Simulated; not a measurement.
# AcVO4 (zircon): other levels of theory at one geometry

Task: rerun one cell of AcVO4 (zircon) with changes to the functional and spin–orbit coupling, and weigh what each level gives against its time. The start comes from a prototype table, not from a measured structure.

Computed with an electronic-structure code (DFT at several levels, plane waves, PAW, unless a step's input says otherwise).

### Step 1. The starting structure

The structure is tetragonal, space group I4_1/amd (No. 141). The conventional cell has a = 7.704 Å, b = 7.704 Å, c = 6.721 Å, α = 90.00°, β = 90.00°, γ = 90.00°. V (site symmetry -4m2) has 4 O at 1.73 Å as nearest neighbours. Around Ac (site symmetry -4m2) lie 8 O at 2.58 to 2.63 Å. O (site symmetry m) has 1 V at 1.73 Å as nearest neighbours.

As a file:

```cif
data_structure
_symmetry_space_group_name_H-M 'I4_1/amd:1'
_symmetry_Int_Tables_number 141
_cell_length_a 7.7042
_cell_length_b 7.7042
_cell_length_c 6.7209
_cell_angle_alpha 90.000
_cell_angle_beta 90.000
_cell_angle_gamma 90.000
_cell_volume 398.91
loop_
_atom_site_label
_atom_site_type_symbol
_atom_site_symmetry_multiplicity
_atom_site_Wyckoff_symbol
_atom_site_fract_x
_atom_site_fract_y
_atom_site_fract_z
_atom_site_occupancy
V1 V 4 b 0.00000 0.00000 0.50000 1
Ac1 Ac 4 a 0.00000 0.50000 0.25000 1
O1 O 16 h 0.50000 0.32655 0.83736 1
```

This cell comes from an earlier session at PBE: 16.621 Å³/atom at 0.00 GPa, on a 4×4×4 mesh, mesh gap 3.12 eV.

Levels to run: PBE+SOC; r²SCAN; PBEsol; LDA. Hardware: 8 threads of an x86-64 CPU, shared host.

### Step 2. PBE+SOC

input.yaml

```yaml
crystal:
  lattice:
    - [-3.8520858067, 3.8520858067, 3.3604393399]
    - [3.8520858067, -3.8520858067, 3.3604393399]
    - [3.8520858067, 3.8520858067, -3.3604393399]
  atoms:
    - { symbol: V, position: [0.5, 0.5, 0.0] }
    - { symbol: V, position: [0.25, 0.75, 0.5] }
    - { symbol: Ac, position: [0.75, 0.25, 0.5] }
    - { symbol: Ac, position: [0.0, 0.0, 0.0] }
    - { symbol: O, position: [0.1639033762, 0.3373571938, 0.8265461824] }
    - { symbol: O, position: [0.5860966238, 0.9126428062, 0.6734538176] }
    - { symbol: O, position: [0.2391889886, 0.9126428062, 0.3265461824] }
    - { symbol: O, position: [0.5108110114, 0.3373571938, 0.1734538176] }
    - { symbol: O, position: [0.6626428062, 0.8360966238, 0.1734538176] }
    - { symbol: O, position: [0.0873571938, 0.7608110114, 0.6734538176] }
    - { symbol: O, position: [0.0873571938, 0.4139033762, 0.3265461824] }
    - { symbol: O, position: [0.6626428062, 0.4891889886, 0.8265461824] }
basis:
  ecutwfc: 600
  ecutrho_ratio: 5
kpoints:
  mp_grid: { grid: [4, 4, 4] }
hamiltonian:
  xc: pbe
scf:
  occupations: { method: gaussian, width: 0.05 }
output:
  forces: true
  stress: true
  eigenvalues: true
  populations: true
  hubbard: { sites: [{ species: Ac, l: f }] }
  dos: { projected: true, de: 0.02 }
magnetization:
  noncollinear: true
  spin_orbit: true
```

Log:

```text
Warning: RAYON_NUM_THREADS=8 ignored (pool sized by the plan → 8); use --threads N
Ac: projections on atomic orbitals take those of the free atom [Xe 4f14] 5d10 5f0 6s2 6p6 6d1 7s2, of charge +0.00 (hamiltonian.pseudopotentials.projection_atoms); the dataset's partial waves leave at most 3.5e-5 of an orbital's norm unspanned inside its sphere
Engine: dft, x86_64-unknown-linux-gnu
Pseudopotentials: kind: paw_fr
Pseudopotential: V, paw_fr, valence charge 13, recommended cutoff 420 eV (normal), V.paw#standard-fr
Pseudopotential: Ac, paw, valence charge 21, recommended cutoff 590 eV (normal), Ac.paw
Pseudopotential: O, paw_fr, valence charge 6, recommended cutoff 420 eV (normal), O.paw#standard-fr
Functional definition: PBE
  parameter kappa = 0.804
  parameter beta = 0.06672455060314922
  exchange = pbe_x(kappa = kappa, mu = beta*pi^2/3)
  correlation = pbe_c(beta = beta)
non-collinear run that drives no moment, with spin-orbit: no starting moment large enough to seed its density (crystal.atoms[].spin), no starting occupations that ask for one, no magnetisation constraint and no magnetic field, so the semilocal B_xc is pinned to zero
Crystal: 12 atoms, lattice volume = 199.456 Å³
Basis set: ecut = 600 eV, 6633 PW (Γ), exchange–correlation on 120×120×120 points (8 copies of the dense FFT grid, shifted against one another)
Bands: 140, of which v1, the nominal top of the filled ones, is band 116 counted from 1 (115 counted from 0)
Symmetry: 16 space group operations + 16 with time reversal
Magnetic group: BNS 141.552 (UNI 1212), of the structure as read, at distance tolerance 5.8e-5 Å
k-points: 13 of 64
Projection manifold: j_resolved (fully-relativistic pseudo-atomic orbitals)
Non-local potential: V, projectors of the file, l = 0: 3, l = 1: 4, l = 2: 6, l = 3: 2
Non-local potential: Ac, projectors of the file, resolved by j, some branches' replaced by their own, l = 0: 3, l = 1: 6, l = 2: 6, l = 3: 6
Non-local potential: O, projectors of the file, l = 0: 2, l = 1: 4, l = 2: 2
PAW form: soft (Blöchl's): semilocal exchange-correlation on the pseudo side does not see the compensation charge
PAW one-centre angular grid: V, 590 points (default); XC on 64 Gauss nodes
PAW one-centre angular grid: Ac, 590 points (default); XC on 96 Gauss nodes
PAW one-centre angular grid: O, 110 points (default); XC on 64 Gauss nodes
Initial density: superposition of atomic densities (chi_scale 0.1, normalization cell, long waves kept (reshape's long-wave potential 0.02 eV rms))
Initial wavefunctions: pseudopotential atomic-orbital guess
Functional: x = pbe(κ = 0.804, μ = 0.2195149727645171), c = pbe(β = 0.06672455060314922)
SCF iter   1: F=—  HF=-42466.505310 eV  |F-HF|=—  |Δ(HF+E_count)|=         —  Δρ=6.47e-2  dr2=1.49e1  dr2_m=0.00e0 (ungated)  ethr=3.10e-3  |M|=0.00e0 ∫|m|=0.00e0 μB  |m|>n=0.0e0 m-floor=0.0e0 τ_xc=0.0e0  β_m=0.30  ⟨swp⟩=16.9  Hψ=6637  notcnv=0  defer=8
preconditioner: auto → Resta (q_TF=auto, 2.493 Å⁻¹)  ε∞=4.9  [insulator: Δε(μ)=3.230 eV  Ē_g=11.597 eV  σ=0.050 eV  W_gap=1.00  n_scr=54 (ndim 8)  ℏωp=22.9 eV  f_vac=0.015  D(μ)=0.00/eV (n_scr^D=0)  ε∞_Penn≈4.9]
spin=Noncollinear: Resta preconditioning applied to the charge; magnetization (m_x, m_y, m_z) channels mix plain (no charge-response kernel on spin).
SCF iter   2: F=—  HF=-42464.061814 eV  |F-HF|=—  |Δ(HF+E_count)|=    2.44e0  Δρ=4.30e-2  dr2=6.37e0  dr2_m=0.00e0 (ungated)  ethr=3.10e-3  |M|=0.00e0 ∫|m|=0.00e0 μB  |m|>n=0.0e0 m-floor=0.0e0 τ_xc=0.0e0  β_m=0.46  ⟨swp⟩=4.5  Hψ=1674  notcnv=0  defer=200
SCF iter   3: F=—  HF=-42462.575996 eV  |F-HF|=—  |Δ(HF+E_count)|=    1.49e0  Δρ=3.61e-2  dr2=3.98e0  dr2_m=0.00e0 (ungated)  ethr=3.10e-3  |M|=0.00e0 ∫|m|=0.00e0 μB  |m|>n=0.0e0 m-floor=0.0e0 τ_xc=0.0e0  β_m=0.43  ⟨swp⟩=4.2  Hψ=1477  notcnv=0  defer=200
SCF iter   4: F=—  HF=-42461.820900 eV  |F-HF|=—  |Δ(HF+E_count)|=   7.55e-1  Δρ=1.04e-2  dr2=3.06e-1  dr2_m=0.00e0 (ungated)  ethr=3.10e-3  |M|=0.00e0 ∫|m|=0.00e0 μB  |m|>n=0.0e0 m-floor=0.0e0 τ_xc=0.0e0  β_m=0.54  ⟨swp⟩=3.5  Hψ=1456  notcnv=0  defer=196
SCF iter   5: F=—  HF=-42461.804226 eV  |F-HF|=—  |Δ(HF+E_count)|=   1.67e-2  Δρ=4.10e-3  dr2=4.43e-2  dr2_m=0.00e0 (ungated)  ethr=2.64e-4  |M|=0.00e0 ∫|m|=0.00e0 μB  |m|>n=0.0e0 m-floor=0.0e0 τ_xc=0.0e0  β_m=0.74  ⟨swp⟩=2.1  Hψ=1222  notcnv=0  defer=196
SCF iter   6: F=—  HF=-42461.828240 eV  |F-HF|=—  |Δ(HF+E_count)|=   2.40e-2  Δρ=1.14e-3  dr2=3.07e-3  dr2_m=0.00e0 (ungated)  ethr=3.82e-5  |M|=0.00e0 ∫|m|=0.00e0 μB  |m|>n=0.0e0 m-floor=0.0e0 τ_xc=0.0e0  β_m=0.87  ⟨swp⟩=2.0  Hψ=1176  notcnv=0  defer=196
SCF iter   7: F=—  HF=-42461.832355 eV  |F-HF|=—  |Δ(HF+E_count)|=   4.11e-3  Δρ=3.96e-4  dr2=3.54e-4  dr2_m=0.00e0 (ungated)  ethr=2.65e-6  |M|=0.00e0 ∫|m|=0.00e0 μB  |m|>n=0.0e0 m-floor=0.0e0 τ_xc=0.0e0  β_m=0.93  ⟨swp⟩=2.0  Hψ=1124  notcnv=0  defer=196
SCF iter   8: F=—  HF=-42461.832634 eV  |F-HF|=—  |Δ(HF+E_count)|=   2.79e-4  Δρ=1.85e-4  dr2=7.84e-5  dr2_m=0.00e0 (ungated)  ethr=3.05e-7  |M|=0.00e0 ∫|m|=0.00e0 μB  |m|>n=0.0e0 m-floor=0.0e0 τ_xc=0.0e0  β_m=0.95  ⟨swp⟩=2.0  Hψ=1408  notcnv=0  defer=196
SCF iter   9: F=—  HF=-42461.832515 eV  |F-HF|=—  |Δ(HF+E_count)|=   1.18e-4  Δρ=3.96e-5  dr2=3.72e-6  dr2_m=0.00e0 (ungated)  ethr=6.76e-8  |M|=0.00e0 ∫|m|=0.00e0 μB  |m|>n=0.0e0 m-floor=0.0e0 τ_xc=0.0e0  β_m=0.98  ⟨swp⟩=2.0  Hψ=1041  notcnv=0  defer=196
SCF iter  10: F=—  HF=-42461.832517 eV  |F-HF|=—  |Δ(HF+E_count)|=   2.04e-6  Δρ=7.65e-6  dr2=1.38e-7  dr2_m=0.00e0 (ungated)  ethr=3.21e-9  |M|=0.00e0 ∫|m|=0.00e0 μB  |m|>n=0.0e0 m-floor=0.0e0 τ_xc=0.0e0  β_m=0.99  ⟨swp⟩=2.0  Hψ=1115  notcnv=0  defer=196
SCF iter  11: F=-42461.832518 eV  HF=-42461.832518 eV  |F-HF|=1.69e-9  |Δ(HF+E_count)|=   1.28e-7  Δρ=1.83e-6  dr2=1.28e-8  dr2_m=0.00e0 (ungated)  ethr=8.62e-11  |M|=0.00e0 ∫|m|=0.00e0 μB  |m|>n=0.0e0 m-floor=0.0e0 τ_xc=0.0e0  ⟨swp⟩=20.5  Hψ=5661  notcnv=0
SCF 1 converged in 11 iterations: F = -42461.832518 eV  dr2 = 1.28e-8
SCF converged after 11 iterations
Magnetization: |M| = 0.0000 μB,  M = (+0.0000, +0.0000, +0.0000) μB
Absolute magnetization: 0.0000 μB (∫|m|)
  site 0: m = (+0.0000, +0.0000, +0.0000) μB, |m| = 0.0000 μB  (R = 0.71 Å)
  site 1: m = (+0.0000, +0.0000, +0.0000) μB, |m| = 0.0000 μB  (R = 0.71 Å)
  site 2: m = (+0.0000, +0.0000, +0.0000) μB, |m| = 0.0000 μB  (R = 1.07 Å)
  site 3: m = (+0.0000, +0.0000, +0.0000) μB, |m| = 0.0000 μB  (R = 1.07 Å)
  site 4: m = (+0.0000, +0.0000, +0.0000) μB, |m| = 0.0000 μB  (R = 0.71 Å)
  site 5: m = (+0.0000, +0.0000, +0.0000) μB, |m| = 0.0000 μB  (R = 0.71 Å)
  site 6: m = (+0.0000, +0.0000, +0.0000) μB, |m| = 0.0000 μB  (R = 0.71 Å)
  site 7: m = (+0.0000, +0.0000, +0.0000) μB, |m| = 0.0000 μB  (R = 0.71 Å)
  site 8: m = (+0.0000, +0.0000, +0.0000) μB, |m| = 0.0000 μB  (R = 0.71 Å)
  site 9: m = (+0.0000, +0.0000, +0.0000) μB, |m| = 0.0000 μB  (R = 0.71 Å)
  site 10: m = (+0.0000, +0.0000, +0.0000) μB, |m| = 0.0000 μB  (R = 0.71 Å)
  site 11: m = (+0.0000, +0.0000, +0.0000) μB, |m| = 0.0000 μB  (R = 0.71 Å)
Free energy (F): -42461.832518 eV
Harris-Foulkes:  -42461.832518 eV  (|F-HF|=1.69e-9)
Internal energy: -42461.832518 eV  (E = F + TS)
E sigma→0 (E₀):  -42461.832518 eV
Fermi energy:    8.077066 eV
--- Per-component energies (eV) ---
  E_band       = -1966.108312
  E_kinetic    = 2868.441143
  E_local      = -13423.976681  (includes V_loc(G=0)·N_el)
  E_nonlocal   = 1548.512246
  E_hartree    = 5062.692011
  E_xc         = -2091.260455
  E_vxc        = -1532.766166  (∫ρ·V_xc dr)
  E_paw        = -26789.032977  (= ΣΔE_a)
  E_vpaw       = -1551.702482  (= ΣTr[D̂ρ^β])
  E_aug_tail   = 0.002716  (compensation charges beyond the density's cutoff)
  E_ewald      = -9637.210521
  E_smearing   = -0.000000  (= −TS)
  E_closure    = 0.000000  (closes the sum)
  Σ components = -42461.832518   (vs F -42461.832518, Δ=0.00e0)
--- Forces (eV/Å), atoms counted from 1 ---
  atom   1  V      0.00000000     0.00000000     0.00000000
  atom   2  V      0.00000000     0.00000000     0.00000000
  atom   3  Ac     0.00000000    -0.00000000     0.00000000
  atom   4  Ac     0.00000000    -0.00000000     0.00000000
  atom   5  O      0.00000000    -0.00827084    -0.01348659
  atom   6  O      0.00000000     0.00827084     0.01348659
  atom   7  O     -0.00000000    -0.00827084     0.01348659
  atom   8  O     -0.00000000     0.00827084    -0.01348659
  atom   9  O      0.00827084     0.00000000     0.01348659
  atom  10  O      0.00827084     0.00000000    -0.01348659
  atom  11  O     -0.00827084     0.00000000    -0.01348659
  atom  12  O     -0.00827084     0.00000000     0.01348659
  max |Σ_I F_I| component: 1.72e-17 eV/Å
--- Stress (GPa, compression-positive) ---
       -0.146795      -0.000000      -0.000000
       -0.000000      -0.146795       0.000000
       -0.000000      -0.000000      -0.066663
  P = ⅓ Tr σ = -0.1201 GPa (-1.201 kbar)
--- Band table (eV; the first three rows and the last of 13) ---
  k-point 0: bands = ["-67.7563", "-67.7563", "-67.7562", "-67.7562", "-67.7520", "-67.7520", "-67.7519", "-67.7519", "-61.5926", "-61.5926", "-61.5925", "-61.5925", "-61.5877", "-61.5877", "-61.5877", "-61.5877", "-61.5867", "-61.5867", "-61.5867", "-61.5867", "-56.8947", "-56.8947", "-56.8945", "-56.8945", "-31.3902", "-31.3902", "-31.3893", "-31.3893", "-30.6017", "-30.6017", "-30.6010", "-30.6010", "-30.5304", "-30.5304", "-30.5286", "-30.5286", "-25.0113", "-25.0113", "-24.9585", "-24.9585", "-10.7152", "-10.7152", "-10.4084", "-10.4084", "-9.7509", "-9.7509", "-9.5549", "-9.5549", "-9.5306", "-9.5306", "-9.3479", "-9.3479", "-9.3081", "-9.3081", "-9.2349", "-9.2349", "-8.6928", "-8.6928", "-8.3623", "-8.3623", "-3.4337", "-3.4337", "-3.2886", "-3.2886", "-3.0928", "-3.0928", "-2.9031", "-2.9031", "3.0638", "3.0638", "3.2677", "3.2677", "3.4805", "3.4805", "3.6147", "3.6147", "3.6643", "3.6643", "3.7730", "3.7730", "3.9114", "3.9114", "3.9184", "3.9184", "3.9681", "3.9681", "4.2660", "4.2660", "4.3324", "4.3324", "4.5834", "4.5834", "4.7173", "4.7173", "4.7601", "4.7601", "5.1513", "5.1513", "5.3307", "5.3307", "5.6282", "5.6282", "5.6742", "5.6742", "6.1026", "6.1026", "6.1177", "6.1177", "6.1369", "6.1369", "6.1412", "6.1412", "6.3510", "6.3510", "6.4714", "6.4714", "9.6283", "9.6283", "10.2622", "10.2622", "10.3314", "10.3314", "10.4852", "10.4852", "10.9067", "10.9067", "11.7060", "11.7060", "11.8556", "11.8556", "11.8639", "11.8639", "12.1686", "12.1686", "12.1711", "12.1711", "12.2615", "12.2615", "13.9188", "13.9188"]
[... 3 lines left out ...]
--- Löwdin populations: 12 sites ---
  site symbol       q [e]
     0      V     11.6151
     1      V     11.6151
     2     Ac     20.1844
     3     Ac     20.1844
     4      O      6.5167
     5      O      6.5167
     6      O      6.5167
     7      O      6.5167
     8      O      6.5167
     9      O      6.5167
    10      O      6.5167
    11      O      6.5167
  spilling = 0.002307 (of n_electrons = 116.000000)
--- Occupation matrices: 2 shells (Löwdin-built; ε = 2.00e-2, provisional) ---
  Ac2 f_5F: site group D2d (-42m)
  Ac2 f_5F spinor Tr n = 0.5382  λ = 0.021 0.021 0.032 0.032 0.032 0.032 0.038 0.038 0.042 0.042 0.052 0.052 0.052 0.052  [14× z3 0.14 E1/2(0.57)]
  Ac3 f_5F: site group D2d (-42m)
  Ac3 f_5F spinor Tr n = 0.5382  λ = 0.021 0.021 0.032 0.032 0.032 0.032 0.038 0.038 0.042 0.042 0.052 0.052 0.052 0.052  [14× z3 0.14 E1/2(0.57)]
  Tr n, λ and their labels are of the run-group-symmetrised matrices; stabiliser: 32 of 32 elements of G0×{1,Θ} (closed), max defect 2.0e-16 at τ = 4.2e-3
```

It took 32 s on 8 threads of an x86-64 CPU, shared host; peak memory 6.2 GiB.

Result: volume 16.621 Å³/atom, pressure -0.12 GPa, gap on the mesh 3.10 eV.

States per cell in windows of 1 eV (zero at the valence-band top), total and by projection:

```csv
from,to,total,O 2p,V 3d
-7,-6,0.00,0.00,0.00
-6,-5,0.00,0.00,0.00
-5,-4,0.00,0.00,0.00
-4,-3,6.97,4.43,1.67
-3,-2,14.61,9.81,3.32
-2,-1,12.82,10.45,0.84
-1,0,13.60,12.49,0.12
0,1,0.00,0.00,0.00
1,2,0.00,0.00,0.00
2,3,0.00,0.00,0.00
3,4,8.00,1.99,5.33
4,5,3.95,0.92,2.35
5,6,8.06,2.16,4.62
```

How the shells are filled (orbitals counted by the eigenvalues of the occupation matrices):

```csv
shell,channel,electrons,over 0.8,0.2 to 0.8,under 0.2
Ac 5f (atom 3),both spins,0.54,0,0,14
```

### Step 3. r²SCAN

Changes to input.yaml since step 2:

```diff
@@ -24,3 +24,3 @@
 hamiltonian:
-  xc: pbe
+  xc: r2scan
 scf:
@@ -33,5 +33 @@
   hubbard: { sites: [{ species: Ac, l: f }] }
-  dos: { projected: true, de: 0.02 }
-magnetization:
-  noncollinear: true
-  spin_orbit: true
```

Log, cut to the lines that bear on the results:

```text
Warning: RAYON_NUM_THREADS=8 ignored (pool sized by the plan → 8); use --threads N
Ac: projections on atomic orbitals take those of the free atom [Xe 4f14] 5d10 5f0 6s2 6p6 6d1 7s2, of charge +0.00 (hamiltonian.pseudopotentials.projection_atoms); the dataset's partial waves leave at most 8.6e-6 of an orbital's norm unspanned inside its sphere
[...]
Pseudopotentials: kind: paw
Pseudopotential: V, paw, valence charge 13, recommended cutoff 500 eV (meta_gga), V.paw
[... 1 set-up line as earlier in the session ...]
Pseudopotential: O, paw, valence charge 6, recommended cutoff 500 eV (meta_gga), O.paw
Functional definition: r2SCAN
[...]
Crystal: 12 atoms, lattice volume = 199.456 Å³
Basis set: ecut = 600 eV, 6633 PW (Γ), exchange–correlation on 240×240×240 points (64 copies of the dense FFT grid, shifted against one another)
[...]
        0.000000      -2.550181      -0.000000
       -0.000000       0.000000      -2.476901
  P = ⅓ Tr σ = -2.5258 GPa (-25.258 kbar)
--- Band table (eV; the first three rows and the last of 13) ---
[...]
--- Löwdin populations: 12 sites ---
  site symbol       q [e]
     0      V     11.5352
     1      V     11.5352
     2     Ac     20.1251
     3     Ac     20.1251
     4      O      6.5504
     5      O      6.5504
     6      O      6.5504
     7      O      6.5504
     8      O      6.5504
     9      O      6.5504
    10      O      6.5504
    11      O      6.5504
  spilling = 0.002381 (of n_electrons = 116.000000)
--- Occupation matrices: 2 shells (Löwdin-built; ε = 2.00e-2, provisional) ---
  Ac2 f_5F: site group D2d (-42m)
  Ac2 f_5F -      Tr n = 0.2718  λ = 0.022 0.033 0.033 0.038 0.043 0.052 0.052  [7× z3 0.14 E(0.57)]
  Ac3 f_5F: site group D2d (-42m)
  Ac3 f_5F -      Tr n = 0.2718  λ = 0.022 0.033 0.033 0.038 0.043 0.052 0.052  [7× z3 0.14 E(0.57)]
  Tr n, λ and their labels are of the run-group-symmetrised matrices; stabiliser: 32 of 32 elements of G0×{1,Θ} (closed), max defect 1.6e-16 at τ = 4.2e-3
```

Wall time 9.3 s (8 threads of an x86-64 CPU, shared host); peak memory 2.5 GiB.

This gives: volume 16.621 Å³/atom, pressure -2.53 GPa, gap on the mesh 3.46 eV.

### Step 4. PBEsol

Changes to input.yaml since step 3:

```diff
@@ -24,3 +24,3 @@
 hamiltonian:
-  xc: r2scan
+  xc: pbesol
 scf:
```

Log, cut to the lines that bear on the results:

```text
Warning: RAYON_NUM_THREADS=8 ignored (pool sized by the plan → 8); use --threads N
Ac: projections on atomic orbitals take those of the free atom [Xe 4f14] 5d10 5f0 6s2 6p6 6d1 7s2, of charge +0.00 (hamiltonian.pseudopotentials.projection_atoms); the dataset's partial waves leave at most 8.6e-6 of an orbital's norm unspanned inside its sphere
[...]
[... 1 set-up line as earlier in the session ...]
Pseudopotential: V, paw, valence charge 13, recommended cutoff 420 eV (normal), V.paw
[... 1 set-up line as earlier in the session ...]
Pseudopotential: O, paw, valence charge 6, recommended cutoff 420 eV (normal), O.paw
Functional definition: PBEsol
[...]
Crystal: 12 atoms, lattice volume = 199.456 Å³
Basis set: ecut = 600 eV, 6633 PW (Γ), exchange–correlation on 120×120×120 points (8 copies of the dense FFT grid, shifted against one another)
[...]
        0.000000      -3.729701       0.000000
       -0.000000      -0.000000      -4.799666
  P = ⅓ Tr σ = -4.0864 GPa (-40.864 kbar)
--- Band table (eV; the first three rows and the last of 13) ---
[...]
--- Löwdin populations: 12 sites ---
  site symbol       q [e]
     0      V     11.6335
     1      V     11.6335
     2     Ac     20.2559
     3     Ac     20.2559
     4      O      6.4934
     5      O      6.4934
     6      O      6.4934
     7      O      6.4934
     8      O      6.4934
     9      O      6.4934
    10      O      6.4934
    11      O      6.4934
  spilling = 0.002359 (of n_electrons = 116.000000)
--- Occupation matrices: 2 shells (Löwdin-built; ε = 2.00e-2, provisional) ---
  Ac2 f_5F: site group D2d (-42m)
  Ac2 f_5F -      Tr n = 0.2851  λ = 0.022 0.034 0.034 0.040 0.045 0.055 0.055  [7× z3 0.14 E(0.57)]
  Ac3 f_5F: site group D2d (-42m)
  Ac3 f_5F -      Tr n = 0.2851  λ = 0.022 0.034 0.034 0.040 0.045 0.055 0.055  [7× z3 0.14 E(0.57)]
  Tr n, λ and their labels are of the run-group-symmetrised matrices; stabiliser: 32 of 32 elements of G0×{1,Θ} (closed), max defect 1.6e-16 at τ = 4.2e-3
```

It took 6 s on 8 threads of an x86-64 CPU, shared host; peak memory 1.8 GiB.

This gives: volume 16.621 Å³/atom, pressure -4.09 GPa, mesh gap 3.07 eV.

### Step 5. LDA

Changes to input.yaml since step 4:

```diff
@@ -24,3 +24,3 @@
 hamiltonian:
-  xc: pbesol
+  xc: lda
 scf:
```

Log, cut to the lines that bear on the results:

```text
Warning: RAYON_NUM_THREADS=8 ignored (pool sized by the plan → 8); use --threads N
Ac: projections on atomic orbitals take those of the free atom [Xe 4f14] 5d10 5f0 6s2 6p6 6d1 7s2, of charge +0.00 (hamiltonian.pseudopotentials.projection_atoms); the dataset's partial waves leave at most 8.6e-6 of an orbital's norm unspanned inside its sphere
[...]
[... 4 set-up lines as earlier in the session ...]
Functional definition: SPW92
[...]
Crystal: 12 atoms, lattice volume = 199.456 Å³
Basis set: ecut = 600 eV, 6633 PW (Γ)
Bands: 70, of which v1, the nominal top of the filled ones, is band 58 counted from 1 (57 counted from 0)
Symmetry: 16 space group operations
[...]
        0.000000      -6.955296      -0.000000
        0.000000       0.000000      -8.508283
  P = ⅓ Tr σ = -7.4730 GPa (-74.730 kbar)
--- Band table (eV; the first three rows and the last of 13) ---
[...]
--- Löwdin populations: 12 sites ---
  site symbol       q [e]
     0      V     11.6532
     1      V     11.6532
     2     Ac     20.2798
     3     Ac     20.2798
     4      O      6.4826
     5      O      6.4826
     6      O      6.4826
     7      O      6.4826
     8      O      6.4826
     9      O      6.4826
    10      O      6.4826
    11      O      6.4826
  spilling = 0.002356 (of n_electrons = 116.000000)
--- Occupation matrices: 2 shells (Löwdin-built; ε = 2.00e-2, provisional) ---
  Ac2 f_5F: site group D2d (-42m)
  Ac2 f_5F -      Tr n = 0.2865  λ = 0.023 0.035 0.035 0.040 0.045 0.055 0.055  [7× z3 0.14 E(0.57)]
  Ac3 f_5F: site group D2d (-42m)
  Ac3 f_5F -      Tr n = 0.2865  λ = 0.023 0.035 0.035 0.040 0.045 0.055 0.055  [7× z3 0.14 E(0.57)]
  Tr n, λ and their labels are of the run-group-symmetrised matrices; stabiliser: 32 of 32 elements of G0×{1,Θ} (closed), max defect 1.7e-16 at τ = 4.2e-3
```

Wall time 5.7 s (8 threads of an x86-64 CPU, shared host); peak memory 1.7 GiB.

This gives: volume 16.621 Å³/atom, pressure -7.47 GPa, mesh gap 3.01 eV.

### Step 6. All levels side by side

| level | mesh | gap on the mesh (eV) | pressure (GPa) | time |
| --- | --- | --- | --- | --- |
| PBE | 4×4×4 | 3.12 | 0.0 | 20 s* |
| LDA | 4×4×4 | 3.01 | -7.5 | 5.7 s |
| PBEsol | 4×4×4 | 3.07 | -4.1 | 6 s |
| PBE+SOC | 4×4×4 | 3.10 | -0.1 | 32 s* |
| r²SCAN | 4×4×4 | 3.46 | -2.5 | 9.3 s |

Times are on 8 threads of an x86-64 CPU, shared host. * Includes bands or densities of states.

The pressure runs from -7.5 GPa (LDA) to 0.0 GPa (PBE); a negative pressure means that level wants a smaller cell, a positive one a larger cell. The gap is widest with r²SCAN (3.46 eV) and narrowest with LDA (3.01 eV). Spin–orbit coupling alone moves the gap by -0.01 eV. Total energies of different levels have different zeros and can't be compared.
